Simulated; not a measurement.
# CaTi3: from a guess to a relaxed structure

Aim: relax a trial structure of CaTi3 and see where it ends.

Method: DFT PBE, scalar-relativistic, plane waves, PAW.

1 further run of the same task is left out (it didn't finish).

## 1. The system as given

The structure is cubic, space group Fm-3m (No. 225). The conventional cell has a = 6.941 Å, b = 6.941 Å, c = 6.941 Å, α = 90.00°, β = 90.00°, γ = 90.00°. Around Ca (site symmetry m-3m) lie 8 Ti at 3.01 Å. Ti (site symmetry m-3m) has 8 Ti at 3.01 Å as nearest neighbours. Around Ti (site symmetry -43m) lie 4 Ca at 3.01 Å and 4 Ti at 3.01 Å.

As a file:

```cif
data_structure
_symmetry_space_group_name_H-M 'Fm-3m'
_symmetry_Int_Tables_number 225
_cell_length_a 6.9411
_cell_length_b 6.9411
_cell_length_c 6.9411
_cell_angle_alpha 90.000
_cell_angle_beta 90.000
_cell_angle_gamma 90.000
_cell_volume 334.42
loop_
_atom_site_label
_atom_site_type_symbol
_atom_site_symmetry_multiplicity
_atom_site_Wyckoff_symbol
_atom_site_fract_x
_atom_site_fract_y
_atom_site_fract_z
_atom_site_occupancy
Ca1 Ca 4 a 0.00000 0.00000 0.00000 1
Ti1 Ti 4 b 0.50000 0.00000 0.00000 1
Ti2 Ti 8 c 0.25000 0.75000 0.75000 1
```

The cell is invented: species swapped into a database cell of DyMg3 (Fm-3m, No. 225), with Ca on the Dy sites and Ti on the Mg sites. The dimensions are guesses.

## 2. Probe: one point on a coarse mesh

input.yaml

```yaml
crystal:
  lattice:
    - [0.0, 3.47055329, 3.47055329]
    - [3.47055329, 0.0, 3.47055329]
    - [3.47055329, 3.47055329, 0.0]
  atoms:
    - { symbol: Ca, position: [0.0, 0.0, 0.0] }
    - { symbol: Ti, position: [0.5, 0.5, 0.5] }
    - { symbol: Ti, position: [0.25, 0.25, 0.25] }
    - { symbol: Ti, position: [0.75, 0.75, 0.75] }
basis:
  ecutwfc: 420
kpoints:
  mp_grid: { grid: [4, 4, 4] }
hamiltonian:
  xc: pbe
scf:
  occupations: { method: gaussian, width: 0.1 }
  lower_state_search: "off"
output:
  forces: true
  stress: true
  eigenvalues: true
```

The run is started by

```bash
dft run input.yaml --threads 1 --pin off --max-ram 2048MiB --backend cpu --events-out ev --progress --plain --runs-dir out
```

The log of the run (excerpt; [...] marks lines left out):

```text
Warning: RAYON_NUM_THREADS=1 ignored (pool sized by the plan → 1); use --threads N
[...]
Pseudopotentials: kind: paw
Pseudopotential: Ca, paw, valence charge 10, recommended cutoff 420 eV (normal), Ca.paw
Pseudopotential: Ti, paw, valence charge 12, recommended cutoff 420 eV (normal), Ti.paw
Functional definition: PBE
[...]
Crystal: 4 atoms, lattice volume = 83.604 Å³
Basis set: ecut = 420 eV, 1639 PW (Γ), exchange–correlation on 72×72×72 points (8 copies of the dense FFT grid, shifted against one another)
Bands: 28, of which v1, the nominal top of the filled ones, is band 23 counted from 1 (22 counted from 0)
Symmetry: 48 space group operations
Space group: Fm-3m (ITA 225), of the structure as read, at distance tolerance 4.4e-5 Å
k-points: 8 of 64
[...]
SCF iter   1: F=—  HF=-9313.492716 eV  |F-HF|=—  |Δ(HF+E_count)|=         —  Δρ=1.52e-2  dr2=4.01e-1  ethr=1.77e-3  ⟨swp⟩=5.1  Hψ=926  notcnv=0
[...]
SCF iter   8: F=-9313.460712 eV  HF=-9313.460712 eV  |F-HF|=2.23e-9  |Δ(HF+E_count)|=   4.51e-9  Δρ=1.55e-6  dr2=2.92e-9  ethr=2.17e-10  ⟨swp⟩=4.5  Hψ=773  notcnv=0
[...]
SCF converged after 8 iterations
Free energy (F): -9313.460712 eV
[...]
E sigma→0 (E₀):  -9313.425711 eV
Entropy (-TS):   -0.070002 eV (-17.501 meV/atom)
Fermi energy:    10.779902 eV
[...]
--- Forces (eV/Å), atoms counted from 1 ---
  atom   1  Ca    -0.00000000    -0.00000000     0.00000000
  atom   2  Ti     0.00000000     0.00000000    -0.00000000
  atom   3  Ti     0.00000000     0.00000000     0.00000000
  atom   4  Ti     0.00000000    -0.00000000     0.00000000
[...]
--- Stress (GPa, compression-positive) ---
       -1.042012       0.000000      -0.000000
        0.000000      -1.042012       0.000000
        0.000000       0.000000      -1.042012
  P = ⅓ Tr σ = -1.0420 GPa (-10.420 kbar)
--- Band table (eV; the first three rows and the last of 8) ---
[...]
```

Wall time 1.3 s (1 thread of Arm Neoverse V2, shared host); peak memory 0.32 GiB.

The probe gives pressure -1.0 GPa, largest force 0.00 eV/Å, gap on this mesh none (metal). The relaxation goes to the converged mesh at once.

## 3. Spin check on a coarse mesh

input.yaml, as its differences from that of step 2:

```diff
@@ -7,5 +7,5 @@
     - { symbol: Ca, position: [0.0, 0.0, 0.0] }
-    - { symbol: Ti, position: [0.5, 0.5, 0.5] }
-    - { symbol: Ti, position: [0.25, 0.25, 0.25] }
-    - { symbol: Ti, position: [0.75, 0.75, 0.75] }
+    - { symbol: Ti, position: [0.5, 0.5, 0.5], spin: 1.0 }
+    - { symbol: Ti, position: [0.25, 0.25, 0.25], spin: 1.0 }
+    - { symbol: Ti, position: [0.75, 0.75, 0.75], spin: 1.0 }
 basis:
@@ -23 +23,4 @@
   eigenvalues: true
+  populations: true
+magnetization:
+  spin_polarized: true
```

The run is started by

```bash
dft run input.yaml --threads 1 --pin off --max-ram 2048MiB --backend cpu --events-out ev --progress --plain --runs-dir out
```

The log of the run (excerpt; [...] marks lines left out):

```text
[...]
SCF converged after 16 iterations
Magnetization: 3.8909 μB (24.9455 up, 21.0545 down)
Absolute magnetization: 3.8910 μB (∫|ρ↑−ρ↓|, with the PAW one-centre terms)
Spin contamination: 0.0422 ħ² per cell (⟨S²⟩ above its minimum at these occupations)
Per-site moments (μB) at R_I (Å): [(0.06894018346649544, 1.2398047671601606), (1.1866039425020014, 1.2398047671601606), (0.812206000839278, 1.2398047671601606), (0.8122060008392779, 1.2398047671601606)]
Free energy (F): -9313.682416 eV
[...]
E sigma→0 (E₀):  -9313.672237 eV
Entropy (-TS):   -0.020358 eV (-5.089 meV/atom)
Fermi energy:    10.773740 eV
[...]
--- Forces (eV/Å), atoms counted from 1 ---
  atom   1  Ca    -0.00000000    -0.00000000    -0.00000000
  atom   2  Ti     0.00000000    -0.00000000     0.00000000
  atom   3  Ti    -0.00000000     0.00000000     0.00000000
  atom   4  Ti    -0.00000000    -0.00000000     0.00000000
[...]
--- Stress (GPa, compression-positive) ---
        1.009604       0.000000       0.000000
        0.000000       1.009604       0.000000
        0.000000       0.000000       1.009604
  P = ⅓ Tr σ = 1.0096 GPa (10.096 kbar)
--- Band table (eV; the first three rows and the last of 16) ---
[...]
--- Löwdin populations: 4 sites ---
  site symbol       q [e]    m [muB]
     0     Ca      8.8491     0.0544
     1     Ti     12.0120     1.4266
     2     Ti     12.0477     1.0120
     3     Ti     12.0477     1.0120
  spilling = 0.022683 (of n_electrons = 46.000000)
```

Wall time 4.3 s (1 thread of Arm Neoverse V2, shared host); peak memory 0.35 GiB.

By site:

| atom | moment in the atom's sphere (μB) | Löwdin electrons |
| --- | --- | --- |
| Ca1 | 0.07 | 8.85 |
| Ti2 | 1.19 | 12.01 |
| Ti3 | 0.81 | 12.05 |
| Ti4 | 0.81 | 12.05 |

The Löwdin counts miss 1.04 of the 46 electrons, which the atomic orbitals do not span, so they are no charges.

The same cell is solved with trial moments on Ti. The largest site moment that stays is 1.19 μB and the cell's total 3.89 μB. The workflow keeps spin only above 0.25 μB on a site, so spin is kept from here on.

## 4. Final relaxation

input.yaml

```yaml
crystal:
  lattice:
    - [0.0, 3.47055329, 3.47055329]
    - [3.47055329, 0.0, 3.47055329]
    - [3.47055329, 3.47055329, 0.0]
  atoms:
    - { symbol: Ca, position: [0.0, 0.0, 0.0] }
    - { symbol: Ti, position: [0.5, 0.5, 0.5], spin: 1.31 }
    - { symbol: Ti, position: [0.25, 0.25, 0.25], spin: 0.89 }
    - { symbol: Ti, position: [0.75, 0.75, 0.75], spin: 0.89 }
basis:
  ecutwfc: 420
kpoints:
  mp_grid: { grid: [12, 12, 12] }
hamiltonian:
  xc: pbe
scf:
  occupations: { method: gaussian, width: 0.1 }
output:
  forces: true
  stress: true
  eigenvalues: true
  populations: true
magnetization:
  spin_polarized: true
relax:
  adjacent_minimum: "off"
  f_tol: 0.01
  max_steps: 80
  cell: { stress_tol: 0.05 }
```

The run is started by

```bash
dft run input.yaml --threads 1 --pin off --max-ram 2048MiB --backend cpu --events-out ev --progress --plain --runs-dir out
```

The log of the run:

```text
Warning: RAYON_NUM_THREADS=1 ignored (pool sized by the plan → 1); use --threads N
Engine: dft, aarch64-unknown-linux-gnu
[... 4 set-up lines as earlier in the session ...]
  parameter kappa = 0.804
  parameter beta = 0.06672455060314922
  exchange = pbe_x(kappa = kappa, mu = beta*pi^2/3)
  correlation = pbe_c(beta = beta)
Crystal: 4 atoms, lattice volume = 83.604 Å³
Basis set: ecut = 420 eV, 1639 PW (Γ), exchange–correlation on 72×72×72 points (8 copies of the dense FFT grid, shifted against one another)
Bands: 30, of which v1, the nominal top of the filled ones, is band 23 counted from 1 (22 counted from 0)
[... 2 set-up lines as earlier in the session ...]
Magnetic group: BNS 225.116 (UNI 1618), of the structure as read, at distance tolerance 4.4e-5 Å
k-points: 72 of 1728
Non-local potential: Ca, projectors of the file, l = 0: 3, l = 1: 2, l = 2: 2
Non-local potential: Ti, projectors of the file, l = 0: 3, l = 1: 2, l = 2: 3, l = 3: 1
PAW form: soft (Blöchl's): semilocal exchange-correlation on the pseudo side does not see the compensation charge
PAW one-centre angular grid: Ca, 110 points (default); XC on 64 Gauss nodes
PAW one-centre angular grid: Ti, 590 points (default); XC on 64 Gauss nodes
Initial density: superposition of atomic densities (chi_scale 0.1, normalization cell, long waves kept (reshape's long-wave potential 0.00 eV rms))
Starting moments: Σ|m| = 3.09 μB on 3 of 4 sites
Initial wavefunctions: pseudopotential atomic-orbital guess
Functional: x = pbe(κ = 0.804, μ = 0.2195149727645171), c = pbe(β = 0.06672455060314922)
SCF iter   1: F=—  HF=-9315.027926 eV  |F-HF|=—  |Δ(HF+E_count)|=         —  Δρ=4.53e-2 (↑4.53e-2 ↓2.03e-2)  dr2=4.98e0  dr2_m=1.74e-1  M=3.302 μB ∫|m|=3.302 μB  β_m=0.30  ethr=3.10e-3  ⟨swp⟩=5.8  Hψ=20083  notcnv=0
Mixer restart at iter 1: flushing history
preconditioner: auto → Kerker (q_TF=auto, 2.470 Å⁻¹)  [metal: Δε(μ)=0.001 eV  Ē_g=2.676 eV  σ=0.100 eV  W_gap=0.01  n_scr=14 (ndim 8)  ℏωp=15.2 eV  f_vac=0.000  D(μ)=8.09/eV (n_scr^D=112)]
spin=Collinear: Kerker preconditioning applied to the charge; magnetization (m = ρ↑ − ρ↓) channel mixes plain (no charge-response kernel on spin).
SCF iter   2: F=—  HF=-9313.831856 eV  |F-HF|=—  |Δ(HF+E_count)|=    1.20e0  Δρ=2.31e-2 (↑2.31e-2 ↓1.14e-2)  dr2=1.32e0  dr2_m=6.04e-2  M=3.424 μB ∫|m|=3.424 μB  β_m=0.44  ethr=3.10e-3  ⟨swp⟩=3.4  Hψ=8613  notcnv=0  defer=142
SCF iter   3: F=—  HF=-9313.383681 eV  |F-HF|=—  |Δ(HF+E_count)|=   4.48e-1  Δρ=6.27e-3 (↑6.27e-3 ↓5.58e-3)  dr2=3.95e-2  dr2_m=9.73e-3  M=3.584 μB ∫|m|=3.584 μB  β_m=0.72  ethr=2.86e-3  ⟨swp⟩=3.1  Hψ=6644  notcnv=0  defer=142
SCF iter   4: F=—  HF=-9313.665613 eV  |F-HF|=—  |Δ(HF+E_count)|=         —  Δρ=2.14e-3 (↑2.14e-3 ↓1.77e-3)  dr2=5.97e-3  dr2_m=1.65e-3  M=3.712 μB ∫|m|=3.712 μB  β_m=0.72  ethr=8.59e-5  ⟨swp⟩=2.1  Hψ=9546  notcnv=0  defer=138
Mixer restart at iter 4: flushing history
SCF iter   5: F=—  HF=-9313.670175 eV  |F-HF|=—  |Δ(HF+E_count)|=   4.56e-3  Δρ=1.60e-3 (↑1.60e-3 ↓9.65e-4)  dr2=2.56e-3  dr2_m=9.54e-4  M=3.758 μB ∫|m|=3.758 μB  β_m=0.86  ethr=1.30e-5  ⟨swp⟩=2.0  Hψ=8123  notcnv=0  defer=137
SCF iter   6: F=—  HF=-9313.671192 eV  |F-HF|=—  |Δ(HF+E_count)|=   1.02e-3  Δρ=6.08e-4 (↑6.08e-4 ↓5.68e-4)  dr2=7.04e-4  dr2_m=1.33e-4  M=3.780 μB ∫|m|=3.780 μB  β_m=0.93  ethr=5.57e-6  ⟨swp⟩=2.0  Hψ=6032  notcnv=0  defer=137
SCF iter   7: F=—  HF=-9313.671553 eV  |F-HF|=—  |Δ(HF+E_count)|=   3.60e-4  Δρ=4.41e-4 (↑4.41e-4 ↓1.08e-4)  dr2=2.18e-4  dr2_m=3.99e-5  M=3.798 μB ∫|m|=3.798 μB  β_m=0.84  ethr=1.53e-6  ⟨swp⟩=2.0  Hψ=7487  notcnv=0  defer=137
SCF iter   8: F=—  HF=-9313.671635 eV  |F-HF|=—  |Δ(HF+E_count)|=   8.18e-5  Δρ=9.83e-5 (↑9.83e-5 ↓7.77e-5)  dr2=9.61e-6  dr2_m=4.77e-6  M=3.798 μB ∫|m|=3.798 μB  β_m=0.92  ethr=4.74e-7  ⟨swp⟩=2.6  Hψ=6820  notcnv=0  defer=137
SCF iter   9: F=—  HF=-9313.671637 eV  |F-HF|=—  |Δ(HF+E_count)|=   2.06e-6  Δρ=6.42e-5 (↑6.42e-5 ↓3.43e-5)  dr2=1.68e-6  dr2_m=1.66e-6  M=3.796 μB ∫|m|=3.796 μB  β_m=0.96  ethr=2.09e-8  ⟨swp⟩=2.9  Hψ=7712  notcnv=0  defer=137
SCF iter  10: F=—  HF=-9313.671637 eV  |F-HF|=—  |Δ(HF+E_count)|=   4.15e-7  Δρ=1.45e-5 (↑5.51e-6 ↓1.45e-5)  dr2=3.40e-7  dr2_m=3.61e-8  M=3.794 μB ∫|m|=3.794 μB  β_m=0.98  ethr=3.66e-9  ⟨swp⟩=2.0  Hψ=7745  notcnv=0  defer=137
SCF iter  11: F=—  HF=-9313.671637 eV  |F-HF|=—  |Δ(HF+E_count)|=   7.09e-8  Δρ=1.15e-5 (↑1.15e-5 ↓2.23e-6)  dr2=1.48e-7  dr2_m=2.98e-8  M=3.793 μB ∫|m|=3.794 μB  β_m=0.99  ethr=7.38e-10  ⟨swp⟩=3.1  Hψ=8406  notcnv=0  defer=137
SCF iter  12: F=—  HF=-9313.671637 eV  |F-HF|=—  |Δ(HF+E_count)|=   4.84e-8  Δρ=5.48e-6 (↑5.48e-6 ↓8.64e-7)  dr2=3.62e-8  dr2_m=5.87e-9  M=3.793 μB ∫|m|=3.794 μB  β_m=0.99  ethr=3.22e-10  ⟨swp⟩=2.0  Hψ=5080  notcnv=0  defer=137
SCF iter  13: F=—  HF=-9313.671637 eV  |F-HF|=—  |Δ(HF+E_count)|=   3.78e-9  Δρ=4.88e-7 (↑3.81e-7 ↓4.88e-7)  dr2=2.50e-10  dr2_m=1.21e-10  M=3.793 μB ∫|m|=3.794 μB  β_m=1.00  ethr=7.86e-11  ⟨swp⟩=2.0  Hψ=5304  notcnv=0  defer=137
SCF iter  14: F=-9313.671637 eV  HF=-9313.671637 eV  |F-HF|=2.33e-10  |Δ(HF+E_count)|=  1.06e-10  Δρ=4.13e-7 (↑4.13e-7 ↓6.44e-8)  dr2=2.60e-10  dr2_m=3.02e-11  M=3.793 μB ∫|m|=3.794 μB  ethr=1.00e-12  ⟨swp⟩=5.3  Hψ=14699  notcnv=0
the search or the solves at the SCF's close seem to have found levels that the self-consistency loop had missed (the run counts 1). By its estimate they hold under 1e-12 electrons; where the run keeps them, the occupations were computed again with them
SCF 1 converged in 14 iterations: F = -9313.671637 eV  dr2 = 2.60e-10
relax step   1: F+E_penalty+E_count = -9313.67163720 eV  Δ(F+E_penalty+E_count) = +0.000e0 eV  max|allowed force component| = 1.446e-18 eV/Å  Δτ_max = 0.0000 Å  P = +0.860 GPa  Ω = 83.604 Å³  (14 SCF iters, dr2 threshold 1.00e-7 eV, accepted)
[... 18 lines left out ...]
relax step   2: F+E_penalty+E_count = -9313.67370985 eV  Δ(F+E_penalty+E_count) = -2.073e-3 eV  max|allowed force component| = 4.366e-17 eV/Å  Δτ_max = 0.0000 Å  P = -0.430 GPa  Ω = 85.312 Å³  energy of the carried Pulay correction = -1.135e-4 eV  (8 SCF iters, dr2 threshold 4.00e-7 eV, accepted)
[... 15 lines left out ...]
relax step   3: F+E_penalty+E_count = -9313.67453941 eV  Δ(F+E_penalty+E_count) = -8.296e-4 eV  max|allowed force component| = 3.441e-17 eV/Å  Δτ_max = 0.0000 Å  P = -0.007 GPa  Ω = 84.735 Å³  energy of the carried Pulay correction = -7.538e-5 eV  (8 SCF iters, dr2 threshold 4.00e-7 eV, accepted)
[... 11 lines left out ...]
relax step   4: F+E_penalty+E_count = -9313.67460842 eV  Δ(F+E_penalty+E_count) = -6.901e-5 eV  max|allowed force component| = 3.773e-17 eV/Å  Δτ_max = 0.0000 Å  P = -0.008 GPa  Ω = 84.735 Å³  stress off target by 8.01e-3 GPa  SCF on the basis re-selected at this cell (its energy is not comparable with the rows above)  (6 SCF iters)
basis re-selected at this cell: Δ(F+E_penalty+E_count) = -6.901e-5 eV, ΔP = -0.001 GPa vs the last step (what re-selecting the basis moved, of the pressure what is left beyond the Pulay correction that the steps carried, after the strain that the cell walked since its last selection, with what the two solves' SCF thresholds leave and, on support functions, any second-order correction that the steps lacked; it is no measure of the basis error at this ecutwfc). This SCF's stress stands 8.01e-3 GPa from its target on what of the cell is left free (relax.cell.stress_tol is 5.00e-2 GPa) and its largest allowed force component is 3.77e-17 eV/Å (relax.f_tol is 1.00e-2 eV/Å): within both
SCF converged after 6 iterations
Magnetization: 3.8458 μB (24.9229 up, 21.0771 down)
Absolute magnetization: 3.8460 μB (∫|ρ↑−ρ↓|, with the PAW one-centre terms)
Spin contamination: 0.0415 ħ² per cell (⟨S²⟩ above its minimum at these occupations)
Per-site moments (μB) at R_I (Å): [(0.0663773111126546, 1.245370972269073), (1.1960224537257018, 1.245370972269073), (0.8031739567270627, 1.245370972269073), (0.8031739567270629, 1.245370972269073)]
Free energy (F): -9313.674608 eV
Harris-Foulkes:  -9313.674608 eV  (|F-HF|=0.00e0)
Internal energy: -9313.647227 eV  (E = F + TS)
E sigma→0 (E₀):  -9313.660918 eV
Entropy (-TS):   -0.027382 eV (-6.845 meV/atom)
Fermi energy:    10.608875 eV
--- Per-component energies (eV) ---
  E_band       = -673.437092
  E_kinetic    = 1092.765840
  E_local      = -3417.091916  (includes V_loc(G=0)·N_el)
  E_nonlocal   = 92.089108
  E_hartree    = 1335.862643
  E_xc         = -427.707693
  E_vxc        = -534.385527  (∫ρ·V_xc dr)
  E_paw        = -4002.172322  (= ΣΔE_a)
  E_vpaw       = -578.540243  (= ΣTr[D̂ρ^β])
  E_aug_tail   = 0.000362  (compensation charges beyond the density's cutoff)
  E_ewald      = -3987.393249
  E_smearing   = -0.027382  (= −TS)
  E_closure    = -0.000000  (closes the sum)
  Σ components = -9313.674608   (vs F -9313.674608, Δ=0.00e0)
--- Forces (eV/Å), atoms counted from 1 ---
  atom   1  Ca    -0.00000000     0.00000000    -0.00000000
  atom   2  Ti     0.00000000    -0.00000000    -0.00000000
  atom   3  Ti    -0.00000000     0.00000000    -0.00000000
  atom   4  Ti     0.00000000    -0.00000000     0.00000000
  max |Σ_I F_I| component: 1.73e-18 eV/Å
--- Stress (GPa, compression-positive) ---
       -0.008010       0.000000       0.000000
        0.000000      -0.008010       0.000000
        0.000000       0.000000      -0.008010
  P = ⅓ Tr σ = -0.0080 GPa (-0.080 kbar)
--- Band table (eV; the first three rows and the last of 144) ---
  k-point 0 ↑: bands = ["-46.6293", "-46.6099", "-46.4454", "-29.4523", "-22.9032", "-22.9032", "-22.9032", "-22.8995", "-22.8995", "-22.8995", "-22.6671", "-22.6671", "-22.6671", "-10.5715", "-10.5715", "-10.5715", "4.9423", "8.8736", "8.8736", "9.7613", "9.7613", "9.7613", "9.9019", "9.9019", "9.9019", "11.4913", "11.4913", "11.4913", "12.6316", "12.6316"]
[... 3 lines left out ...]
--- Relaxed structure (3 steps of the walk, 3 accepted, 1 SCFs on fresh bases) ---
  F+E_penalty+E_count = -9313.67460842 eV   max|allowed force component| = 3.773e-17 eV/Å   (the final SCF, on the basis selected at the relaxed cell)
  cell:  # Å, volume = 84.7349 Å³
    - [-9.951898501749194e-35, 3.4861346234205834, 3.4861346234205834]
    - [3.4861346234205834, -4.080278385717172e-34, 3.4861346234205834]
    - [3.4861346234205834, 3.4861346234205834, -2.010283497353338e-34]
  atoms:
    - { symbol: Ca, position: [2.4431933110963507e-36, 9.483744830503332e-38, -1.6303008970532026e-36] }
    - { symbol: Ti, position: [0.49999999999999994, 0.49999999999999994, 0.49999999999999994] }
    - { symbol: Ti, position: [0.24999999999999997, 0.24999999999999997, 0.24999999999999997] }
    - { symbol: Ti, position: [0.75, 0.75, 0.75] }
--- Löwdin populations: 4 sites ---
  site symbol       q [e]    m [muB]
     0     Ca      8.8497     0.0484
     1     Ti     12.0083     1.4378
     2     Ti     12.0521     0.9984
     3     Ti     12.0521     0.9984
  spilling = 0.022561 (of n_electrons = 46.000000)
```

Run time: 93 s. Hardware: 1 thread of Arm Neoverse V2, shared host; peak memory 0.58 GiB.

Step by step:

| step | E - E(step 1) (eV/cell) | largest force component (eV/Å) | pressure (GPa) | volume (Å³) |
| --- | --- | --- | --- | --- |
| 1 | 0.0000 | 0.0000 | 0.86 | 83.60 |
| 2 | -0.0021 | 0.0000 | -0.43 | 85.31 |
| 3 | -0.0029 | 0.0000 | -0.01 | 84.73 |
| 4 | -0.0030 | 0.0000 | -0.01 | 84.73 |

Step 1 is the start. Step 4 repeats the geometry before it on a plane-wave basis chosen anew for that cell, so its energy need not be comparable with the rows above.

Lengths and angles in the start's conventional setting:

|  | before | after | change |
| --- | --- | --- | --- |
| a (Å) | 6.941 | 6.972 | +0.4 % |
| b (Å) | 6.941 | 6.972 | +0.4 % |
| c (Å) | 6.941 | 6.972 | +0.4 % |
| volume (Å³/atom) | 20.90 | 21.18 | +1.4 % |
| shortest distance (Å) | 3.006 | 3.019 | +0.4 % |
| space group (0.01 Å) | Fm-3m | Fm-3m | same |

The run keeps the 48 symmetry operations of the start, so it could not have lowered the symmetry.

By site:

| atom | moment in the atom's sphere (μB) | Löwdin electrons |
| --- | --- | --- |
| Ca1 | 0.07 | 8.85 |
| Ti2 | 1.20 | 12.01 |
| Ti3 | 0.80 | 12.05 |
| Ti4 | 0.80 | 12.05 |

The Löwdin counts miss 1.04 of the 46 electrons, which the atomic orbitals do not span, so they are no charges.

## 5. Summary of results

| quantity | value |
| --- | --- |
| symmetry at the end (tolerance 0.05 Å) | space group Fm-3m (No. 225) |
| conventional cell | a = 6.972 Å, b = 6.972 Å, c = 6.972 Å, α = 90.00°, β = 90.00°, γ = 90.00° |
| volume | 21.18 Å³/atom |
| energy over the elements | +0.55 eV/atom |
| gap on the mesh | none (metal) |
| total moment | 3.85 μB/cell |

The space group Fm-3m (No. 225) is kept, and the volume per atom grows by 1.4 % from the first guess. The formation energy is positive, so the separate elements lie lower. No finished test with a distortion of lower symmetry is shown, so the end may be a saddle point. Other magnetic orders were not searched.
